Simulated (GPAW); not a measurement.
# HfGe (P-6m2) in GPAW: notebook, part 2 of 2

GPAW 26.7.0.

### 4 Single point, LDA+U

run.py reads:

```python
from ase.dft.bandgap import bandgap
from ase.io import read, write
from ase.units import GPa
from gpaw import GPAW, PW

atoms = read('POSCAR')

calc = GPAW(mode=PW(600),
            xc='LDA',
            kpts={'size': (8, 8, 8), 'gamma': True},
            occupations={'name': 'fermi-dirac', 'width': 0.05},
            setups={'Hf': ':d,5.0'},
            nbands=18,
            convergence={'density': 1e-05, 'energy': 1e-05},
            maxiter=150,
            txt='gpaw.txt')
atoms.calc = calc
energy = atoms.get_potential_energy()
forces = atoms.get_forces()
stress = atoms.get_stress()
calc.write('gs.gpw')
write('result.traj', atoms)
print(f'Energy: {energy:.6f} eV')
print('Forces (eV/A):')
print(forces.round(4))
print('Stress (GPa):', (stress / GPa).round(3))
print('Fermi level:', round(calc.get_fermi_level(), 4), 'eV')
print(f'Gap: {bandgap(calc)[0]:.4f} eV, direct: {bandgap(calc, direct=True)[0]:.4f} eV')
```

POSCAR reads:

```
HfGe
1.0
    3.9335093854      0.0000000000      0.0000000000
   -1.9667546927      3.4065190538      0.0000000000
    0.0000000000      0.0000000000      3.5096193900
Hf Ge
1 1
Direct
    0.0000000000      0.0000000000      0.5000000000
    0.3333333333      0.6666666667      0.5000000000
```

Potentials or basis: the program's PAW data sets (release 1.2.1) made for this functional, pw.

Launch:

```sh
$ OMP_NUM_THREADS=1 python run.py
```

gpaw.txt:

```text
__  _  _
 | _ |_)|_||  |
 |__||  | ||/\| - 26.7.0

Input parameters:
  mode=PW(ecut=600.0),
  convergence={'density': 1e-05, 'energy': 1e-05},
  kpts=MonkhorstPack(size=(8, 8, 8), gamma=True),
  maxiter=150,
  nbands=18,
  occupations=Occupations(name='fermi-dirac', width=0.05),
  setups={'Hf': ':d,5.0'},
  xc=XC(name='LDA')

Diagonalizing LCAO Hamiltonian
Converting LCAO to pw mode

         Ge
       Hf

Atoms  # Å, Bohr magnetons
|   | symbol |         x |        y |        z |    initial magnetic moments |
|---|--------|-----------|----------|----------|-----------------------------|
| 0 |     Hf |  0.000000 | 0.000000 | 1.754810 | ( 0.0000,  0.0000,  0.0000) |
| 1 |     Ge | -0.000000 | 2.271013 | 1.754810 | ( 0.0000,  0.0000,  0.0000) |

Unit cell  # Å
| periodic |         x |        y |        z |  lengths |     angles |
|----------|-----------|----------|----------|----------|------------|
|      yes |  3.933509 | 0.000000 | 0.000000 | 3.933509 |  90.000000 |
|      yes | -1.966755 | 3.406519 | 0.000000 | 3.933509 |  90.000000 |
|      yes |  0.000000 | 0.000000 | 3.509619 | 3.509619 | 120.000000 |

Number of symmetries: 12
Symmetry operations  # r_c * U_cc + t_c -> r_c
|    | kind |            matrix            |
|----|------|------------------------------|
|  0 |  σ   |  1, 1, 0,  0,-1, 0,  0, 0, 1 |
|  1 |  C2  |  1, 1, 0,  0,-1, 0,  0, 0,-1 |
|  2 |  E   |  1, 0, 0,  0, 1, 0,  0, 0, 1 |
|  3 |  σ   |  1, 0, 0,  0, 1, 0,  0, 0,-1 |
|  4 |  C3  |  0, 1, 0, -1,-1, 0,  0, 0, 1 |
|  5 |  S3  |  0, 1, 0, -1,-1, 0,  0, 0,-1 |
|  6 |  σ   |  0,-1, 0, -1, 0, 0,  0, 0, 1 |
|  7 |  C2  |  0,-1, 0, -1, 0, 0,  0, 0,-1 |
|  8 |  σ   | -1, 0, 0,  1, 1, 0,  0, 0, 1 |
|  9 |  C2  | -1, 0, 0,  1, 1, 0,  0, 0,-1 |
| 10 |  C3  | -1,-1, 0,  1, 0, 0,  0, 0, 1 |
| 11 |  S3  | -1,-1, 0,  1, 0, 0,  0, 0,-1 |

BZ-sampling:
  Number of BZ points: 512
  Number of IBZ points: 50

  Monkhorst-Pack size: [8, 8, 8]
  Monkhorst-Pack shift: [0.0625, 0.0625, 0.0625]

K-points  # in reciprocal-cell coordinates
|     |                                coordinates |     weight |
|-----|--------------------------------------------|------------|
|   0 | (  0.00000000,   0.00000000,   0.00000000) | 0.00195312 |
|   1 | (  0.00000000,   0.00000000,   0.12500000) | 0.00390625 |
|   2 | (  0.00000000,   0.00000000,   0.25000000) | 0.00390625 |
|   3 | (  0.00000000,   0.00000000,   0.37500000) | 0.00390625 |
|   4 | (  0.00000000,   0.00000000,   0.50000000) | 0.00195312 |
|   5 | (  0.12500000,   0.00000000,   0.00000000) | 0.01171875 |
|   6 | (  0.12500000,   0.00000000,   0.12500000) | 0.02343750 |
|   7 | (  0.12500000,   0.00000000,   0.25000000) | 0.02343750 |
|   8 | (  0.12500000,   0.00000000,   0.37500000) | 0.02343750 |
|   9 | (  0.12500000,   0.00000000,   0.50000000) | 0.01171875 |
| ... |                                            |            |
|  49 | (  0.50000000,   0.50000000,   0.50000000) | 0.00585938 |

Plane wave coefficients: 1594
Cutoff: 600.0 eV

Spin-components: 1 (collinear spins)
Bands:           18
Projectors:      11
Spin-degeneracy: 2
[... 64 lines left out ...]
    |    p |        |      23.164 |    1.005 |
    |    d |        |       0.000 |    1.005 |

    Using partial waves for Ge as LCAO basis

Reference energy: -466659.146203  # eV

eigensolver:
  PPCG
  Converge bands: occupied
  niter=2

density mixing:
  MSR1-Mixer
  Pratt-step length: 0.05
  Maximum mixing coefficient: 0.75
  Old densities: 10
  SVD Regularization: 0.005
  Good broyden scale: 1.0
  Trust region scale: 1.0
  Backstep threshold: 4.0
  History deletion threshold: 6.0
  Fourier metric: weight=20.0, sigma=0.015

occupation numbers:
  Fermi-Dirac:
    width: 0.0500  # eV

poisson solver:
  ecut: 4800.0  # eV

xc functional:
  name: None

convergence criteria:
- Maximum integral of absolute [dens]ity change: 1e-05 electrons / valence electron
- Maximum [total energy] change in last 3 cyles: 1e-05 eV / valence electron
- Maximum integral of absolute [eigenst]ate change: 4e-08 eV^2 / valence electron
maximum number of iterations: 150

SCF iterations
|iter     | |      energy | eigst |  dens |
|---------|-|-------------|-------|-------|
|iter:   1| |   -6.273625 | -0.01 |       |
|iter:   2| |   -6.014936 | -2.06 | -0.87 |
|iter:   3| |   -5.270704 | -0.82 | -0.93 |
|iter:   4| |   -5.353855 | -2.85 | -1.61 |
|iter:   5| |   -5.415151 | -2.72 | -1.88 |
|iter:   6| |   -5.418676 | -3.83 | -2.46 |
|iter:   7| |   -5.418955 | -4.97 | -3.05 |
|iter:   8| |   -5.418995 | -5.74 | -3.72 |
|iter:   9| |   -5.419013c| -6.53 | -4.01 |
|iter:  10| |   -5.419025c| -6.85 | -4.29 |
|iter:  11| |   -5.419025c| -7.92c| -4.96 |
|iter:  12| |   -5.419025c| -8.17c| -5.55c|

Converged in 12 steps
Energy contributions relative to reference atoms: (reference = -466659.146203)

Energy contributions:
  Kinetic:          75.774331
  Coulomb:         -65.180001
  Zero:             -0.428596
  External:          0.000000
  Xc:              -15.581233
  Entropy:          -0.007050
  Spinorbit:         0.000000
  ----------------------------
  Free energy:      -5.422550
  Extrapolated:     -5.419025

dipole moment: (-8.380761, -11.670890, 0.000096)  # |e|*Ang

Fermi level: 7.164
Eigenvalues  # (at kpt = [0.000, 0.000, 0.000])
| band index |      eig [eV] | occ [0-2] |
|------------|---------------|-----------|
|          0 |       -55.790 |     2.000 |
|          1 |       -24.782 |     2.000 |
|          2 |       -24.685 |     2.000 |
|          3 |       -24.685 |     2.000 |
|          4 |        -3.418 |     2.000 |
|          5 |         4.260 |     2.000 |
[... 8 lines left out ...]
|         14 |        16.309 |     0.000 |
|         15 |        19.241 |     0.000 |
|        ... |               |           |
|         17 |        22.329 |     0.000 |

No gap
No difference between direct/indirect transitions

Forces  # eV/Ang
|        x |       y |       z |
|----------|---------|---------|
| -0.00000 | 0.00000 | 0.00000 |  # Hf   0
|  0.00000 | 0.00000 | 0.00000 |  # Ge   1

Stress tensor  # eV/Ang^3
|         x |         y |        z |
|-----------|-----------|----------|
| -0.399969 |  0.000000 | 0.000000 |
|  0.000000 | -0.399969 | 0.000000 |
|  0.000000 |  0.000000 | 0.062434 |

# Writing to gs.gpw (mode='')
```

stdout:

```text
Energy: -5.419025 eV
Forces (eV/A):
[[-0.  0.  0.]
 [ 0.  0.  0.]]
Stress (GPa): [-64.082 -64.082  10.003   0.      0.      0.   ]
Fermi level: 7.1644 eV
Gap: 0.0000 eV, direct: 0.0000 eV
```

Run time: 29 s. Hardware: 1 thread of Arm Neoverse V1, shared host; peak memory 0.17 GiB.

What came out:

```
Free energy            : -5.4226 eV
Pressure               : 39.4 GPa
Band gap on the k mesh : none (metal or under the smearing width)
```

Levels at points of the mesh, in eV from the Fermi level:
| k point | band 6 | band 7 | band 8 | band 9 | band 10 | band 11 |
| --- | --- | --- | --- | --- | --- | --- |
| (0.00, 0.00, 0.00) | -2.90 | -2.90 | -1.53 | 2.06 | 4.66 | 4.67 |
| (0.00, 0.00, 0.50) | -3.73 | -2.49 | -2.49 | 2.50 | 2.50 | 5.11 |
| (0.50, 0.50, 0.00) | -4.34 | -1.11 | -0.47 | 0.70 | 1.31 | 2.96 |
| (0.50, 0.50, 0.50) | -3.34 | -2.83 | 0.13 | 0.80 | 1.62 | 1.63 |

Caveat: the pressure on the cell as given is tens of GPa; U without spin polarisation on a metal has little footing; the U is typed as a test and isn't derived for this compound. The run has no spin-orbit coupling, so splittings on Hf are missing.

### 5 Single point, LDA+U

Edit run.py of step 4 so:

```diff
@@ -11,3 +11,3 @@
             occupations={'name': 'fermi-dirac', 'width': 0.05},
-            setups={'Hf': ':d,5.0'},
+            setups={'Hf': ':d,6.0'},
             nbands=18,
```

POSCAR is that of step 4.

Launch:

```sh
$ OMP_NUM_THREADS=1 python run.py
```

Wall time 31 s (1 thread of Arm Neoverse V1, shared host); peak memory 0.17 GiB.

The run converged. Its results:

* Free energy: -4.6273 eV
* Pressure: 40.9 GPa
* Band gap on the k mesh: none (metal or under the smearing width)

Stress tensor (GPa, compression positive):
```
65.70  0.00  0.00
 0.00 65.70  0.00
 0.00  0.00 -8.65
```

Levels at points of the mesh, in eV from the Fermi level:
```tsv
k point	band 6	band 7	band 8	band 9	band 10	band 11
(0.00, 0.00, 0.00)	-3.00	-3.00	-1.48	1.97	4.59	5.06
(0.00, 0.00, 0.50)	-3.84	-2.58	-2.58	2.75	2.75	5.34
(0.50, 0.50, 0.00)	-4.46	-1.12	-0.57	0.80	1.34	2.85
(0.50, 0.50, 0.50)	-3.35	-2.92	0.04	0.70	1.55	1.82
```

Caveat: the pressure on the cell as given is tens of GPa; U without spin polarisation on a metal has little footing; the U is typed as a test and isn't derived for this compound.

### 6 Single point, LDA+U

Edit run.py of step 5 so:

```diff
@@ -11,3 +11,3 @@
             occupations={'name': 'fermi-dirac', 'width': 0.05},
-            setups={'Hf': ':d,6.0'},
+            setups={'Hf': ':d,8.0'},
             nbands=18,
```

POSCAR is that of step 5.

Potentials or basis: the program's PAW data sets (release 1.2.1) made for this functional, pw.

Launch:

```sh
$ OMP_NUM_THREADS=1 python run.py
```

gpaw.txt:

```text
__  _  _
 | _ |_)|_||  |
 |__||  | ||/\| - 26.7.0

Input parameters:
  mode=PW(ecut=600.0),
  convergence={'density': 1e-05, 'energy': 1e-05},
  kpts=MonkhorstPack(size=(8, 8, 8), gamma=True),
  maxiter=150,
  nbands=18,
  occupations=Occupations(name='fermi-dirac', width=0.05),
  setups={'Hf': ':d,8.0'},
  xc=XC(name='LDA')

Diagonalizing LCAO Hamiltonian
Converting LCAO to pw mode

         Ge
       Hf

Atoms  # Å, Bohr magnetons
|   | symbol |         x |        y |        z |    initial magnetic moments |
|---|--------|-----------|----------|----------|-----------------------------|
| 0 |     Hf |  0.000000 | 0.000000 | 1.754810 | ( 0.0000,  0.0000,  0.0000) |
| 1 |     Ge | -0.000000 | 2.271013 | 1.754810 | ( 0.0000,  0.0000,  0.0000) |

Unit cell  # Å
| periodic |         x |        y |        z |  lengths |     angles |
|----------|-----------|----------|----------|----------|------------|
|      yes |  3.933509 | 0.000000 | 0.000000 | 3.933509 |  90.000000 |
|      yes | -1.966755 | 3.406519 | 0.000000 | 3.933509 |  90.000000 |
|      yes |  0.000000 | 0.000000 | 3.509619 | 3.509619 | 120.000000 |
[... 171 lines left out ...]

Converged in 16 steps
Energy contributions relative to reference atoms: (reference = -466659.146203)

Energy contributions:
  Kinetic:          78.024305
  Coulomb:         -67.012358
  Zero:             -0.415193
  External:          0.000000
  Xc:              -13.704483
  Entropy:          -0.007371
  Spinorbit:         0.000000
  ----------------------------
  Free energy:      -3.115099
  Extrapolated:     -3.111414

dipole moment: (-8.372470, -11.691472, 0.000096)  # |e|*Ang

Fermi level: 7.576
Eigenvalues  # (at kpt = [0.000, 0.000, 0.000])
| band index |      eig [eV] | occ [0-2] |
|------------|---------------|-----------|
|          0 |       -56.020 |     2.000 |
|          1 |       -25.146 |     2.000 |
|          2 |       -24.821 |     2.000 |
|          3 |       -24.821 |     2.000 |
|          4 |        -3.320 |     2.000 |
|          5 |         4.223 |     2.000 |
[... 8 lines left out ...]
|         14 |        16.403 |     0.000 |
|         15 |        19.184 |     0.000 |
|        ... |               |           |
|         17 |        22.097 |     0.000 |

No gap
No difference between direct/indirect transitions

Forces  # eV/Ang
|       x |       y |       z |
|---------|---------|---------|
| 0.00000 | 0.00000 | 0.00000 |  # Hf   0
| 0.00000 | 0.00000 | 0.00000 |  # Ge   1

Stress tensor  # eV/Ang^3
|         x |         y |        z |
|-----------|-----------|----------|
| -0.415662 |  0.000000 | 0.000000 |
|  0.000000 | -0.415662 | 0.000000 |
|  0.000000 |  0.000000 | 0.028203 |

# Writing to gs.gpw (mode='')
```

stdout:

```text
Energy: -3.111414 eV
Forces (eV/A):
[[0. 0. 0.]
 [0. 0. 0.]]
Stress (GPa): [-66.596 -66.596   4.519   0.      0.      0.   ]
Fermi level: 7.5761 eV
Gap: 0.0000 eV, direct: 0.0000 eV
```

Run time: 42 s. Hardware: 1 thread of Arm Neoverse V1, shared host; peak memory 0.17 GiB.

What came out:

```
Free energy            : -3.1151 eV
Pressure               : 42.9 GPa
Band gap on the k mesh : none (metal or under the smearing width)
```

Stress tensor (GPa, compression positive):
```
66.60  0.00  0.00
 0.00 66.60  0.00
 0.00  0.00 -4.52
```

Caveat: the pressure on the cell as given is tens of GPa; U without spin polarisation on a metal has little footing; the U is typed as a test and isn't derived for this compound. Spin-orbit coupling is left out, which matters for the levels of Hf.

### 7 Overview

```csv
U,gap on the mesh (eV),pressure (GPa)
Hf d U = 3 eV,none,36.1
Hf d U = 4 eV,none,37.8
Hf d U = 5 eV,none,39.4
Hf d U = 6 eV,none,40.9
Hf d U = 8 eV,none,42.9
```

Alike in all rows: task single point; level LDA+U; potentials or basis the program's PAW data sets (release 1.2.1) made for this functional, pw; no spin polarisation; cell as given; k mesh 8 × 8 × 8; cutoff (eV) 600; smearing fermi-dirac 0.05 eV.

Every run on the cell as given and a fine mesh finds a metal.

Caveats: the pressure on the cell as given is tens of GPa; U without spin polarisation on a metal has little footing; the U is typed as a test and isn't derived for this compound.

Total energies depend on the potentials used, so only differences within one code and one set of settings carry meaning.
